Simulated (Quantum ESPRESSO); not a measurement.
# RbTa4Re3 (Pm) in Quantum ESPRESSO: reference runs

How does RbTa4Re3 come out in PBE? The cell is run as given.

Everything below comes from runs of Quantum ESPRESSO 7.5. Logs are shortened: lines on timing, memory, paths and dates and some standing lists are left out, and cuts for length are marked.

**1. The crystal as given**

It takes space group Pm (No. 6, monoclinic). Conventional cell: a = 5.288 Å, b = 3.610 Å, c = 7.357 Å, α = 90.00°, β = 110.32°, γ = 90.00°. Around Rb (site symmetry m) lie 6 Ta at 2.61 to 2.64 Å. Ta (site symmetry m) is surrounded by 2 Ta at 2.16 Å. Ta (site symmetry m) has 2 Ta at 2.17 Å as nearest neighbours. Ta (site symmetry m) has 2 Ta at 2.17 Å as nearest neighbours. Around Ta (site symmetry m) lie 2 Ta at 2.16 Å. Re (site symmetry m) is surrounded by 7 Ta at 2.74 to 2.94 Å. Re (site symmetry m) is surrounded by 7 Ta at 2.68 to 2.87 Å. Re (site symmetry m) is surrounded by 7 Ta at 2.73 to 2.87 Å.

The cell was built by a generator and needn't be a form met in nature.

**2. Single point, PBE**

File pw.in:

```
&CONTROL
  calculation = 'scf'
  prefix = 'pwscf'
  outdir = './tmp'
  pseudo_dir = './pseudo'
  tprnfor = .true.
  tstress = .true.
  disk_io = 'low'
/
&SYSTEM
  ibrav = 0
  nat = 8
  ntyp = 3
  ecutwfc = 60
  ecutrho = 440
  nbnd = 68
  occupations = 'smearing'
  smearing = 'fd'
  degauss = 0.00367493
/
&ELECTRONS
  conv_thr = 1.6d-09
  electron_maxstep = 120
  mixing_beta = 0.5
/
ATOMIC_SPECIES
Rb    85.4678 Rb_ONCV_PBE-1.0.oncvpsp.upf
Ta   180.9479 Ta_pbe_v1.uspp.F.UPF
Re   186.2070 Re_pbe_v1.2.uspp.F.UPF
CELL_PARAMETERS angstrom
   5.2883870500    0.0000000000    0.0000000000
   0.0000000000    3.6101773100    0.0000000000
  -2.5543073000    0.0000000000    6.8988506100
ATOMIC_POSITIONS crystal
Rb     0.7288960200    0.5000000000    0.9319589700
Ta     0.1158390000    0.5000000000    0.2745479900
Ta     0.1124020000    0.5000000000    0.7832040200
Ta     0.8698819900    0.0000000000    0.7283769800
Ta     0.8755220200    0.0000000000    0.2074630000
Re     0.7096049800    0.5000000000    0.4272400100
Re     0.2959879900    0.0000000000    0.0689880000
Re     0.2918660000    0.0000000000    0.5782210200
K_POINTS automatic
6 7 4 0 0 0
```

File pp_density.in:

```
&INPUTPP
  prefix = 'pwscf'
  outdir = './tmp'
  filplot = 'density.dat'
  plot_num = 0
/
&PLOT
  nfile = 1
  filepp(1) = 'density.dat'
  iflag = 3
  output_format = 6
  fileout = 'density.cube'
/
```

File pp_potential.in:

```
&INPUTPP
  prefix = 'pwscf'
  outdir = './tmp'
  filplot = 'potential.dat'
  plot_num = 11
/
&PLOT
  nfile = 1
  filepp(1) = 'potential.dat'
  iflag = 3
  output_format = 6
  fileout = 'potential.cube'
/
```

Potentials or basis: SSSP 1.3 efficiency PBE.

Run with:

```
$ OMP_NUM_THREADS=1 pw.x -in pw.in > pw.out
$ OMP_NUM_THREADS=1 pp.x -in pp_density.in > pp_density.out
$ OMP_NUM_THREADS=1 pp.x -in pp_potential.in > pp_potential.out
```

pw.out:

```text
This program is part of the open-source Quantum ESPRESSO suite
     for quantum simulation of materials; please cite
         "P. Giannozzi et al., J. Phys.:Condens. Matter 21 395502 (2009);
         "P. Giannozzi et al., J. Phys.:Condens. Matter 29 465901 (2017);
         "P. Giannozzi et al., J. Chem. Phys. 152 154105 (2020);
     in publications or presentations arising from this work. More details at

     Message from routine setup:
     using ibrav=0 with symmetry is DISCOURAGED, use correct ibrav instead

     G-vector sticks info
     --------------------
     sticks:   dense  smooth     PW     G-vecs:    dense   smooth      PW
     Sum        2387    1297    377               138529    55799    8753

     Using Slab Decomposition

     bravais-lattice index     =            0
     lattice parameter (alat)  =       9.9936  a.u.
     unit-cell volume          =     888.8431 (a.u.)^3
     number of atoms/cell      =            8
     number of atomic types    =            3
     number of electrons       =       106.00
     number of Kohn-Sham states=           68
     kinetic-energy cutoff     =      60.0000  Ry
     charge density cutoff     =     440.0000  Ry
     scf convergence threshold =      1.6E-09
     mixing beta               =       0.5000
     number of iterations used =            8  plain     mixing
     Exchange-correlation= SLA  PW   PBE  PBE
                           (   1   4   3   4   0   0   0)

     celldm(1)=   9.993603  celldm(2)=   0.000000  celldm(3)=   0.000000
     celldm(4)=   0.000000  celldm(5)=   0.000000  celldm(6)=   0.000000

     crystal axes: (cart. coord. in units of alat)
               a(1) = (   1.000000   0.000000   0.000000 )
               a(2) = (   0.000000   0.682661   0.000000 )
               a(3) = (  -0.483003   0.000000   1.304528 )

     reciprocal axes: (cart. coord. in units 2 pi/alat)
               b(1) = (  1.000000 -0.000000  0.370251 )
               b(2) = (  0.000000  1.464855 -0.000000 )
               b(3) = (  0.000000  0.000000  0.766561 )

     PseudoPot. # 1 for Rb read from file:
     Rb_ONCV_PBE-1.0.oncvpsp.upf
     Pseudo is Norm-conserving, Zval =  9.0
     Generated using ONCVPSP code by D. R. Hamann
     Using radial grid of 2308 points,  6 beta functions with:
                l(1) =   0
                l(2) =   0
                l(3) =   1
                l(4) =   1
                l(5) =   2
                l(6) =   2

     PseudoPot. # 2 for Ta read from file:
     Ta_pbe_v1.uspp.F.UPF
     Pseudo is Ultrasoft + core correction, Zval = 13.0
     Generated by new atomic code, or converted to UPF format
     Using radial grid of  921 points,  7 beta functions with:
                l(1) =   0
                l(2) =   0
                l(3) =   1
                l(4) =   1
                l(5) =   2
                l(6) =   2
                l(7) =   3
     Q(r) pseudized with  6 coefficients,  rinner =    1.300   1.300   1.300
                                                       1.300   1.300   1.300
                                                       1.300

     PseudoPot. # 3 for Re read from file:
     Re_pbe_v1.2.uspp.F.UPF
     Pseudo is Ultrasoft + core correction, Zval = 15.0
     Generated by new atomic code, or converted to UPF format
     Using radial grid of  981 points,  8 beta functions with:
                l(1) =   0
                l(2) =   0
                l(3) =   1
                l(4) =   1
                l(5) =   2
                l(6) =   2
                l(7) =   3
                l(8) =   3
     Q(r) pseudized with  8 coefficients,  rinner =    1.150   1.150   1.150
                                                       1.150   1.150   1.150
                                                       1.150

     atomic species   valence    mass     pseudopotential
     Rb                9.00    85.46780     Rb( 1.00)
     Ta               13.00   180.94790     Ta( 1.00)
     Re               15.00   186.20700     Re( 1.00)

      2 Sym. Ops. (no inversion) found

   Cartesian axes

     site n.     atom                  positions (alat units)
         1        Rb     tau(   1) = (   0.2787570   0.3413307   1.2157669  )
         2        Ta     tau(   2) = (  -0.0167685   0.3413307   0.3581556  )
         3        Ta     tau(   3) = (  -0.2658880   0.3413307   1.0217118  )
         4        Ta     tau(   4) = (   0.5180737   0.0000000   0.9501884  )
         5        Ta     tau(   5) = (   0.7753167   0.0000000   0.2706414  )
         6        Re     tau(   6) = (   0.5032467   0.3413307   0.5573467  )
         7        Re     tau(   7) = (   0.2626666   0.0000000   0.0899968  )
         8        Re     tau(   8) = (   0.0125835   0.0000000   0.7543057  )

     number of k points=    56  Fermi-Dirac smearing, width (Ry)=  0.0037
                       cart. coord. in units 2pi/alat
        k(    1) = (   0.0000000   0.0000000   0.0000000), wk =   0.0119048
        k(    2) = (   0.0000000   0.0000000   0.1916401), wk =   0.0238095
        k(    3) = (   0.0000000   0.0000000  -0.3832803), wk =   0.0119048
        k(    4) = (   0.0000000   0.2092650   0.0000000), wk =   0.0238095
        k(    5) = (   0.0000000   0.2092650   0.1916401), wk =   0.0476190
        k(    6) = (   0.0000000   0.2092650  -0.3832803), wk =   0.0238095
[... 48 lines left out ...]
        k(   55) = (  -0.5000000   0.6277951   0.0065146), wk =   0.0476190
        k(   56) = (  -0.5000000   0.6277951  -0.5684059), wk =   0.0238095

     Dense  grid:   138529 G-vectors     FFT dimensions: (  72,  45,  96)

     Smooth grid:    55799 G-vectors     FFT dimensions: (  50,  36,  72)

     Initial potential from superposition of free atoms

     starting charge     104.4707, renormalised to     106.0000

     negative rho (up, down):  7.652E-01 0.000E+00
     Starting wfcs are   96 randomized atomic wfcs

     Self-consistent Calculation

     iteration #  1     ecut=    60.00 Ry     beta= 0.50
     Davidson diagonalization with overlap
     ethr =  1.00E-02,  avg # of iterations =  2.0

     Threshold (ethr) on eigenvalues was too large:
     Diagonalizing with lowered threshold

     Davidson diagonalization with overlap
     ethr =  9.69E-04,  avg # of iterations =  1.1

     negative rho (up, down):  7.753E-01 0.000E+00

     total energy              =   -1186.40655030 Ry
     estimated scf accuracy    <       1.03723591 Ry

     iteration #  2     ecut=    60.00 Ry     beta= 0.50
     Davidson diagonalization with overlap
     ethr =  9.79E-04,  avg # of iterations =  3.1

     negative rho (up, down):  7.673E-01 0.000E+00

     total energy              =   -1186.21449897 Ry
     estimated scf accuracy    <       3.68724570 Ry

     iteration #  3     ecut=    60.00 Ry     beta= 0.50
     Davidson diagonalization with overlap
     ethr =  9.79E-04,  avg # of iterations =  2.1

     negative rho (up, down):  7.678E-01 0.000E+00

     total energy              =   -1186.53517205 Ry
     estimated scf accuracy    <       2.80673699 Ry

     iteration #  4     ecut=    60.00 Ry     beta= 0.50
     Davidson diagonalization with overlap
     ethr =  9.79E-04,  avg # of iterations =  2.0
[... 127 lines left out ...]
     negative rho (up, down):  7.697E-01 0.000E+00

     total energy              =   -1186.78823404 Ry
     estimated scf accuracy    <          8.3E-09 Ry

     iteration # 19     ecut=    60.00 Ry     beta= 0.50
     Davidson diagonalization with overlap
     ethr =  7.83E-12,  avg # of iterations =  1.7

     negative rho (up, down):  7.697E-01 0.000E+00

     total energy              =   -1186.78823404 Ry
     estimated scf accuracy    <          2.1E-09 Ry

     iteration # 20     ecut=    60.00 Ry     beta= 0.50
     Davidson diagonalization with overlap
     ethr =  2.01E-12,  avg # of iterations =  1.7

     negative rho (up, down):  7.697E-01 0.000E+00

     End of self-consistent calculation

          k = 0.0000 0.0000 0.0000 (  6975 PWs)   bands (ev):

   -59.3732 -59.2659 -58.9148 -47.2598 -47.2353 -46.2085 -46.1582 -21.2774
   -21.2196 -21.1555 -21.1536 -21.0959 -21.0322 -20.9155 -20.7672 -20.7471
   -16.0572 -16.0403 -14.2455 -14.1714 -13.9901 -13.8225 -12.9378 -12.8802
   -12.8328 -12.7402 -11.6121 -11.5166  -7.4385   7.3896   7.8516   8.1025
    12.7161  15.4205  15.6552  16.0883  16.3924  16.4642  16.6650  16.6761
    17.2571  17.4714  18.0544  18.1864  18.3983  18.8200  18.9192  19.0429
    19.5518  20.0518  20.1742  20.2981  20.5029  20.9912  21.0727  21.1785
    21.2237  21.4417  22.0790  22.5102  22.6692  22.9917  23.1749  24.1045
    25.0574  25.2820  25.3455  25.3825

          k = 0.0000 0.0000 0.1916 (  6971 PWs)   bands (ev):

   -59.3732 -59.2659 -58.9148 -47.2598 -47.2353 -46.2085 -46.1583 -21.2780
   -21.2201 -21.1560 -21.1534 -21.0960 -21.0321 -20.9144 -20.7674 -20.7467
   -16.0565 -16.0410 -14.2453 -14.1711 -13.9777 -13.8367 -12.9360 -12.8842
   -12.8228 -12.7482 -11.6121 -11.5166  -7.4365   7.3580   7.8499   8.1043
    13.0598  15.1201  15.6460  16.1685  16.4471  16.4797  16.5255  16.5731
    17.1736  17.5936  17.9610  18.5407  18.5781  18.6912  18.8133  18.9993
    19.2380  19.7169  20.0382  20.2333  20.6524  20.7787  20.9867  21.1886
    21.3926  21.6986  21.7887  22.4840  22.7616  23.0717  23.4768  24.4021
    24.8296  25.0299  25.3485  25.5410

          k = 0.0000 0.0000-0.3833 (  6970 PWs)   bands (ev):

   -59.3732 -59.2659 -58.9148 -47.2598 -47.2353 -46.2085 -46.1583 -21.2786
   -21.2205 -21.1565 -21.1532 -21.0960 -21.0320 -20.9132 -20.7676 -20.7463
   -16.0556 -16.0418 -14.2452 -14.1708 -13.9621 -13.8540 -12.9341 -12.8878
   -12.8109 -12.7585 -11.6121 -11.5166  -7.4345   7.3270   7.8484   8.1061
    13.7435  14.2838  15.9278  16.1477  16.3351  16.4100  16.6002  16.8082
    16.8945  17.7605  18.0111  18.1519  18.6050  18.6862  19.0302  19.2304
    19.2654  19.5060  19.7500  19.8964  20.2838  20.8520  21.1730  21.1990
    21.3831  21.6296  22.0147  22.5277  22.8564  22.9091  23.5154  24.5966
    24.8533  25.0372  25.3622  25.6855
[... 615 lines left out ...]
   -59.3724 -59.2652 -58.9140 -46.8668 -46.8325 -46.6311 -46.5925 -21.2792
   -21.2062 -21.2035 -21.1570 -21.1199 -21.0308 -20.9199 -20.8030 -20.7379
   -15.6898 -15.6292 -15.2354 -15.1977 -13.5143 -13.4306 -13.2390 -13.1835
   -12.0363 -11.9568 -11.7075 -11.6385  -7.3843   7.2317   7.4993   7.8603
    15.2120  15.4699  15.6046  16.2077  16.5841  16.6432  16.8494  16.8968
    17.2387  17.5692  17.9105  18.2380  18.4182  18.7563  19.0508  19.1915
    19.5122  19.7117  20.1905  20.2808  20.4374  20.7341  21.0726  21.2571
    21.5527  21.8070  22.2314  22.4731  22.7150  23.2411  23.4171  23.8339
    23.9910  24.3941  24.9352  25.3499

          k =-0.5000 0.6278-0.5684 (  6954 PWs)   bands (ev):

   -59.3724 -59.2652 -58.9140 -46.8668 -46.8325 -46.6311 -46.5925 -21.2794
   -21.2052 -21.2038 -21.1578 -21.1199 -21.0303 -20.9209 -20.8025 -20.7378
   -15.6800 -15.6390 -15.2297 -15.2034 -13.5113 -13.4339 -13.2364 -13.1859
   -12.0364 -11.9568 -11.7072 -11.6388  -7.3842   7.2312   7.4984   7.8625
    15.2003  15.4869  15.5537  16.2116  16.4471  16.7546  16.8918  17.1952
    17.3368  17.7174  17.9137  17.9924  18.2657  18.5247  18.9131  19.1208
    19.5197  20.0495  20.1078  20.4182  20.6104  20.7277  21.0188  21.0984
    21.4978  21.6775  22.0619  22.3309  22.6936  23.3511  23.6521  23.7753
    23.9729  24.4874  24.9086  25.1679

     the Fermi energy is    20.6575 ev

!    total energy              =   -1186.78823404 Ry
     estimated scf accuracy    <          5.2E-10 Ry
     smearing contrib. (-TS)   =      -0.00508170 Ry
     internal energy E=F+TS    =   -1186.78315233 Ry

     The total energy is F=E-TS. E is the sum of the following terms:
     one-electron contribution =    -184.40215890 Ry
     hartree contribution      =     153.87714436 Ry
     xc contribution           =    -336.09376155 Ry
     ewald contribution        =    -820.16437624 Ry

     convergence has been achieved in  20 iterations

     negative rho (up, down):  7.697E-01 0.000E+00

     Forces acting on atoms (cartesian axes, Ry/au):

     atom    1 type  1   force =    -0.22897285    0.00000000   -0.07806349
     atom    2 type  2   force =     0.39184515    0.00000000    0.25044260
     atom    3 type  2   force =     0.42144546    0.00000000    0.03833826
     atom    4 type  2   force =    -0.29640001    0.00000000   -0.19525467
     atom    5 type  2   force =    -0.33249249    0.00000000   -0.04406426
     atom    6 type  3   force =    -0.06449010    0.00000000   -0.02399497
     atom    7 type  3   force =     0.05314723    0.00000000    0.07178724
     atom    8 type  3   force =     0.05591761    0.00000000   -0.01919071

     Total force =     0.841755     Total SCF correction =     0.000057

     Computing stress (Cartesian axis) and pressure

     negative rho (up, down):  7.697E-01 0.000E+00
          total   stress  (Ry/bohr**3)                   (kbar)     P=      508.09
   0.00275103   0.00000000   0.00044718          404.69        0.00       65.78
   0.00000000   0.00582901   0.00000000            0.00      857.48        0.00
   0.00044718   0.00000000   0.00178174           65.78        0.00      262.10

=------------------------------------------------------------------------------=
   JOB DONE.
=------------------------------------------------------------------------------=
```

Wall time 23 min (1 thread of Intel Xeon Platinum 8259CL at 2.50GHz (Skylake/Cascade Lake), shared host); peak memory 1.7 GiB.

What came out:

```
Free energy            : -16147.0765 eV
Pressure               : 50.8 GPa
Largest force          : 11.957 eV/Å
Band gap on the k mesh : none (metal or under the smearing width)
```

Forces on the atoms (eV/Å):
```
Rb  -5.887  0.000 -2.007
Ta  10.075  0.000  6.439
Ta  10.836  0.000  0.986
Ta  -7.621  0.000 -5.020
Ta  -8.549  0.000 -1.133
Re  -1.658  0.000 -0.617
Re   1.366  0.000  1.846
Re   1.438  0.000 -0.493
```

Caveat: the pressure on the cell as given is tens of GPa; forces of over 1 eV/Å show positions far from the minimum, so gaps and moduli don't describe the material at rest. Spin-orbit coupling is left out, which matters for the levels of Re, Ta.
